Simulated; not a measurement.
**Zr3Hg: a trial structure relaxed**

Where does Zr3Hg go from the start given, Ni3Sn (D0_19) type (P6_3/mmc, No. 194)?

Computed with an electronic-structure code (DFT PBE, scalar-relativistic, plane waves, PAW, unless a step's input says otherwise).

## Step 1: Starting point

It takes space group P6_3/mmc (No. 194, hexagonal). The conventional cell has a = 6.294 Å, b = 6.294 Å, c = 5.052 Å, α = 90.00°, β = 90.00°, γ = 120.00°. Zr (site symmetry mm2) has 4 Hg at 3.11 to 3.15 Å and 8 Zr at 3.11 to 3.15 Å as nearest neighbours. Around Hg (site symmetry -6m2) lie 12 Zr at 3.11 to 3.15 Å.

As a file:

```
CELL_PARAMETERS angstrom
6.29360 0.00000 0.00000
-3.14680 5.45042 0.00000
0.00000 0.00000 5.05159
ATOMIC_POSITIONS crystal
Zr 0.83300 0.66600 0.25000
Zr 0.16700 0.83300 0.75000
Zr 0.33400 0.16700 0.25000
Zr 0.16700 0.33400 0.75000
Zr 0.83300 0.16700 0.25000
Zr 0.66600 0.83300 0.75000
Hg 0.33333 0.66667 0.25000
Hg 0.66667 0.33333 0.75000
```

## Step 2: Quick check of gap, pressure and forces

input.yaml

```yaml
crystal:
  lattice:
    - [6.2935999949, 0.0, 0.0]
    - [-3.1467999975, 5.4504174768, 0.0]
    - [0.0, 0.0, 5.05158505]
  atoms:
    - { symbol: Zr, position: [0.833, 0.666, 0.25] }
    - { symbol: Zr, position: [0.167, 0.833, 0.75] }
    - { symbol: Zr, position: [0.334, 0.167, 0.25] }
    - { symbol: Zr, position: [0.167, 0.334, 0.75] }
    - { symbol: Zr, position: [0.833, 0.167, 0.25] }
    - { symbol: Zr, position: [0.666, 0.833, 0.75] }
    - { symbol: Hg, position: [0.3333333333, 0.6666666667, 0.25] }
    - { symbol: Hg, position: [0.6666666667, 0.3333333333, 0.75] }
basis:
  ecutwfc: 420
kpoints:
  mp_grid: { grid: [3, 3, 4] }
hamiltonian:
  xc: pbe
scf:
  occupations: { method: gaussian, width: 0.1 }
  lower_state_search: "off"
output:
  forces: true
  stress: true
  eigenvalues: true
```

Command:

```
dft run input.yaml --threads 1 --pin off --max-ram 2560MiB --backend cpu --events-out ev --progress --plain --runs-dir out
```

Output, shortened:

```text
Warning: RAYON_NUM_THREADS=1 ignored (pool sized by the plan → 1); use --threads N
[...]
Pseudopotentials: kind: paw
Pseudopotential: Zr, paw, valence charge 12, recommended cutoff 420 eV (normal), Zr.paw
Pseudopotential: Hg, paw, valence charge 20, recommended cutoff 420 eV (normal), Hg.paw
Functional definition: PBE
[...]
Crystal: 8 atoms, lattice volume = 173.283 Å³
Basis set: ecut = 420 eV, 3401 PW (Γ), exchange–correlation on 90×90×72 points (8 copies of the dense FFT grid, shifted against one another)
Bands: 68, of which v1, the nominal top of the filled ones, is band 56 counted from 1 (55 counted from 0)
Symmetry: 24 space group operations
Space group: P63/mmc (ITA 194), of the structure as read, at distance tolerance 5.6e-5 Å
[...]
Entropy (-TS):   -0.082054 eV (-10.257 meV/atom)
Fermi energy:    15.458994 eV
[...]
--- Forces (eV/Å), atoms counted from 1 ---
  atom   1  Zr     0.00000000    -0.03767751     0.00000000
  atom   2  Zr     0.03262968    -0.01883875     0.00000000
  atom   3  Zr     0.03262968     0.01883875    -0.00000000
  atom   4  Zr    -0.00000000     0.03767751    -0.00000000
  atom   5  Zr    -0.03262968     0.01883875    -0.00000000
  atom   6  Zr    -0.03262968    -0.01883875     0.00000000
  atom   7  Hg    -0.00000000    -0.00000000     0.00000000
  atom   8  Hg     0.00000000     0.00000000    -0.00000000
[...]
--- Stress (GPa, compression-positive) ---
        1.048769       0.000000       0.000000
       -0.000000       1.048769       0.000000
        0.000000       0.000000       5.143991
  P = ⅓ Tr σ = 2.4138 GPa (24.138 kbar)
--- Band table (eV; the first three rows and the last of 9) ---
[...]
```

It took 5.2 s on 1 thread of Arm Neoverse V2, shared host; peak memory 0.45 GiB.

Read-out: pressure 2.4 GPa, largest force 0.04 eV/Å, gap on this mesh none (metal). By this gap the next run takes a mesh of 6×6×8.

(Continued in part 2 of 3.)
